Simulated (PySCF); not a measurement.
# C5H2BrFO2: magnetic properties

Aim: compute the magnetic properties of C5H2BrFO2 (`O=C(F)c1cc(Br)co1`).

Computed with PySCF 2.14.0 and routines of our own; the level stands in each step. Atoms count from 0.

## Step 1: The system as given

11 atoms, charge 0, multiplicity 1; geometry from: GFN2-xTB.

## Step 2: Magnetic properties: GIAO KT3/pcSseg-1

Job settings and geometry (Å):

```
{"job": {"kind": "mag", "xc": "KT3", "basis": "pcSseg-1", "isotopologues": 0}, "charge": 0, "multiplicity": 1}
O     -2.699610     1.198946     0.169786
C     -2.097508     0.180753     0.117876
F     -2.756252    -1.007139     0.132927
C     -0.661238    -0.012303     0.034466
C      0.338759     0.936195    -0.003186
C      1.538173     0.204140    -0.084150
Br     3.276466     0.892445    -0.167990
C      1.188460    -1.124327    -0.090046
O     -0.129969    -1.253841    -0.018910
H      0.219434     1.999556     0.023894
H      1.788709    -2.011754    -0.140631
```

Level: GIAO KT3/pcSseg-1 magnetisability, rotational g tensor and spin-rotation constants, non-relativistic, gas phase.

The run is started by

```
OMP_NUM_THREADS=1 python excited_run.py task.json out
```

This one command runs all jobs of the session in turn.

The program printed:

```text
coarse grid: 53840 points
cycle   1  E = -3031.0720461632  dE =  6.334e-01  |g| = 1.208e+00  |ddm| = 3.709e+00
cycle   2  E = -3029.8947365687  dE =  1.177e+00  |g| = 2.602e+00  |ddm| = 3.467e+00
cycle   3  E = -3031.2248892848  dE = -1.330e+00  |g| = 6.046e-01  |ddm| = 2.963e+00
cycle   4  E = -3031.2834797727  dE = -5.859e-02  |g| = 2.924e-01  |ddm| = 6.610e-01
cycle   5  E = -3031.2964484548  dE = -1.297e-02  |g| = 7.992e-02  |ddm| = 2.373e-01
cycle   6  E = -3031.2975258128  dE = -1.077e-03  |g| = 4.220e-02  |ddm| = 1.115e-01
cycle   7  E = -3031.2979475526  dE = -4.217e-04  |g| = 1.121e-02  |ddm| = 4.801e-02
cycle   8  E = -3031.2979766513  dE = -2.910e-05  |g| = 3.786e-03  |ddm| = 1.431e-02
cycle   9  E = -3031.2979798762  dE = -3.225e-06  |g| = 1.434e-03  |ddm| = 4.622e-03
final grid: 113880 points
cycle  10  E = -3031.2980466843  dE =  3.320e-06  |g| = 3.814e-03  |ddm| = 4.994e-03
cycle  11  E = -3031.2980205657  dE =  2.612e-05  |g| = 1.061e-02  |ddm| = 1.306e-02
cycle  12  E = -3031.2980505281  dE = -2.996e-05  |g| = 3.584e-04  |ddm| = 9.672e-03
cycle  13  E = -3031.2980505535  dE = -2.532e-08  |g| = 1.342e-04  |ddm| = 4.093e-04
cycle  14  E = -3031.2980505570  dE = -3.525e-09  |g| = 2.481e-05  |ddm| = 1.115e-04
cycle  15  E = -3031.2980505571  dE = -1.141e-10  |g| = 7.699e-06  |ddm| = 2.502e-05
converged SCF energy = -3031.2980505571

Magnetisability tensor (1e-30 J/T^2)
    -1204.08      -28.19      -30.80
      -28.19    -1084.77       14.14
      -30.80       14.14    -1744.77
isotropic -1344.54   principal values   -1746.75  -1209.06  -1077.81
isotropic susceptibility -80.970 1e-6 cm^3/mol

Inertial axes            a          b          c
rot. const./GHz      4.2340     0.4570     0.4125
chi total           -72.792    -64.926   -105.192
chi diamagnetic    -378.440  -2318.657  -2587.960
chi paramagnetic    305.648   2253.730   2482.768
quadrupole/D A      -12.238      7.580      4.659
g nuclear            0.5391     0.4722     0.4788
g electronic        -0.6080    -0.4839    -0.4811
g total             -0.0689    -0.0116    -0.0024

Spin-rotation constants (kHz, H = +C I.J)
atom  isotope        aa         bb         cc
  2    19F        8.751      1.012      0.574
  6   79Br        1.826      1.020      0.721
  9     1H       -0.420      0.052     -0.047
 10     1H       -0.287      0.032     -0.045
  0    17O*      -1.956     -0.234     -0.049
  1    13C*       1.870      0.125      0.120
  3    13C*       1.641      0.168      0.088
  4    13C*       1.434      0.199      0.060
  5    13C*       1.783      0.133      0.074
  7    13C*       1.714      0.169      0.089
  8    17O*      -1.666     -0.179     -0.045
* in the singly substituted isotopologue
```

Wall time 45 s (1 thread of Arm Neoverse V1, shared host); peak memory 0.72 GiB.

In short:

```tsv
quantity	value
magnetisability	-1345·10⁻³⁰ J/T²
molar susceptibility	-81.0·10⁻⁶ cm³/mol
rotational g (a, b, c)	-0.0689, -0.0116, -0.0024
```

## Step 3: Magnetic properties: GIAO KT3/cc-pVDZ

The job, as its differences from that of step 2:

```diff
@@ -1,2 +1,2 @@
-{"job": {"kind": "mag", "xc": "KT3", "basis": "pcSseg-1", "isotopologues": 0}, "charge": 0, "multiplicity": 1}
+{"job": {"kind": "mag", "xc": "KT3", "basis": "cc-pVDZ"}, "charge": 0, "multiplicity": 1}
 O     -2.699610     1.198946     0.169786
```

With the program's defaults for keys left out, this is: GIAO KT3/cc-pVDZ magnetisability, rotational g tensor and spin-rotation constants, non-relativistic, gas phase.

The program printed:

```text
coarse grid: 53840 points
cycle   1  E = -3031.3778764741  dE =  8.080e-01  |g| = 1.112e+00  |ddm| = 7.322e+00
cycle   2  E = -3030.1901170047  dE =  1.188e+00  |g| = 2.582e+00  |ddm| = 4.878e+00
cycle   3  E = -3031.5492250773  dE = -1.359e+00  |g| = 5.506e-01  |ddm| = 3.750e+00
cycle   4  E = -3031.6048269716  dE = -5.560e-02  |g| = 1.895e-01  |ddm| = 8.878e-01
cycle   5  E = -3031.6101891980  dE = -5.362e-03  |g| = 7.504e-02  |ddm| = 3.260e-01
cycle   6  E = -3031.6112401321  dE = -1.051e-03  |g| = 3.633e-02  |ddm| = 1.538e-01
cycle   7  E = -3031.6115722224  dE = -3.321e-04  |g| = 7.785e-03  |ddm| = 6.226e-02
cycle   8  E = -3031.6115858547  dE = -1.363e-05  |g| = 3.024e-03  |ddm| = 1.580e-02
cycle   9  E = -3031.6115879189  dE = -2.064e-06  |g| = 1.260e-03  |ddm| = 6.131e-03
final grid: 113880 points
cycle  10  E = -3031.6116826475  dE =  2.722e-06  |g| = 3.410e-03  |ddm| = 7.284e-03
cycle  11  E = -3031.6116613184  dE =  2.133e-05  |g| = 9.445e-03  |ddm| = 1.907e-02
cycle  12  E = -3031.6116857931  dE = -2.447e-05  |g| = 2.991e-04  |ddm| = 1.411e-02
cycle  13  E = -3031.6116858140  dE = -2.095e-08  |g| = 7.937e-05  |ddm| = 5.100e-04
cycle  14  E = -3031.6116858154  dE = -1.393e-09  |g| = 1.560e-05  |ddm| = 1.244e-04
cycle  15  E = -3031.6116858155  dE = -5.275e-11  |g| = 5.439e-06  |ddm| = 2.723e-05
converged SCF energy = -3031.6116858155

Magnetisability tensor (1e-30 J/T^2)
    -1194.31      -28.86      -31.30
      -28.86    -1089.00       14.08
      -31.30       14.08    -1743.78
isotropic -1342.36   principal values   -1745.80  -1200.38  -1080.91
isotropic susceptibility -80.839 1e-6 cm^3/mol

Inertial axes            a          b          c
rot. const./GHz      4.2340     0.4570     0.4125
chi total           -72.242    -65.140   -105.134
chi diamagnetic    -376.533  -2316.147  -2585.174
chi paramagnetic    304.291   2251.006   2480.040
quadrupole/D A      -11.399      7.395      4.004
g nuclear            0.5391     0.4722     0.4788
g electronic        -0.6053    -0.4833    -0.4806
g total             -0.0662    -0.0110    -0.0018

Spin-rotation constants (kHz, H = +C I.J)
atom  isotope        aa         bb         cc
  2    19F        8.248      0.975      0.516
  6   79Br        1.655      0.908      0.639
  9     1H       -0.433      0.051     -0.048
 10     1H       -0.291      0.032     -0.045
  0    17O*      -1.807     -0.223     -0.042
  1    13C*       1.726      0.117      0.106
  3    13C*       1.542      0.157      0.081
  4    13C*       1.316      0.184      0.052
  5    13C*       1.651      0.127      0.069
  7    13C*       1.579      0.157      0.079
  8    17O*      -1.564     -0.167     -0.040
* in the singly substituted isotopologue
```

It took 40 s on 1 thread of Arm Neoverse V1, shared host; peak memory 0.67 GiB.

Key values:

```tsv
quantity	value
magnetisability	-1342·10⁻³⁰ J/T²
molar susceptibility	-80.8·10⁻⁶ cm³/mol
rotational g (a, b, c)	-0.0662, -0.0110, -0.0018
```

## Step 4: Magnetic properties: GIAO HSE06/def2-SVP

The job, as its differences from that of step 3:

```diff
@@ -1,2 +1,2 @@
-{"job": {"kind": "mag", "xc": "KT3", "basis": "cc-pVDZ"}, "charge": 0, "multiplicity": 1}
+{"job": {"kind": "mag", "xc": "HSE06", "basis": "def2-SVP", "scf": {"max_cycle": 8}}, "charge": 0, "multiplicity": 1}
 O     -2.699610     1.198946     0.169786
```

With the program's defaults for keys left out, this is: GIAO HSE06/def2-SVP magnetisability, rotational g tensor and spin-rotation constants, non-relativistic, gas phase.

The program printed:

```text
final grid: 113880 points
cycle   1  E = -3014.6006909935  dE =  8.202e-01  |g| = 9.514e-01  |ddm| = 4.270e+00
cycle   2  E = -3014.0109506582  dE =  5.897e-01  |g| = 1.963e+00  |ddm| = 2.600e+00
cycle   3  E = -3014.7552972754  dE = -7.443e-01  |g| = 3.093e-01  |ddm| = 1.953e+00
cycle   4  E = -3014.7713802371  dE = -1.608e-02  |g| = 1.101e-01  |ddm| = 3.751e-01
cycle   5  E = -3014.7733082445  dE = -1.928e-03  |g| = 2.898e-02  |ddm| = 9.769e-02
cycle   6  E = -3014.7734631551  dE = -1.549e-04  |g| = 1.350e-02  |ddm| = 3.986e-02
cycle   7  E = -3014.7735055824  dE = -4.243e-05  |g| = 3.046e-03  |ddm| = 1.603e-02
cycle   8  E = -3014.7735075512  dE = -1.969e-06  |g| = 9.456e-04  |ddm| = 4.124e-03
SCF not converged, last energy = -3014.7735075512
```

Run time: 18 s. Hardware: 1 thread of Arm Neoverse V1, shared host; peak memory 0.68 GiB.

Why it failed: The cap of 8 cycles ended the SCF at a gradient of 9.5e-04. The remedy is to raise the cap. Numbers printed on the way are no properties of the molecule.

## Step 5: Magnetic properties side by side

```tsv
level	ξ (10⁻³⁰ J/T²)	g(a)	g(b)	gap (eV)	functions	time
GIAO KT3/pcSseg-1	-1345	-0.0689	-0.0116	3.62	187	45 s
GIAO KT3/cc-pVDZ	-1342	-0.0662	-0.0110	3.66	149	40 s
```

## Step 6: Summary of results

```
                                          quantity                               value
       magnetisability (step 2, GIAO KT3/pcSseg-1)                    -1345·10⁻³⁰ J/T²
  molar susceptibility (step 2, GIAO KT3/pcSseg-1)                  -81.0·10⁻⁶ cm³/mol
rotational g (a, b, c) (step 2, GIAO KT3/pcSseg-1)           -0.0689, -0.0116, -0.0024
                   magnetisability over the levels           -1345 to -1342·10⁻³⁰ J/T²
                                              runs  1 failed, 0 ended on unsound input
```

**Reading.** Steps that list no spin-orbit terms leave them out, which matters at and beside the heavy atoms. The magnetisability spreads by 0.2 % over 2 levels of like cost. Two levels can agree by chance, so this spread shows no convergence. Vibrational averaging and real surroundings are missing from these values.
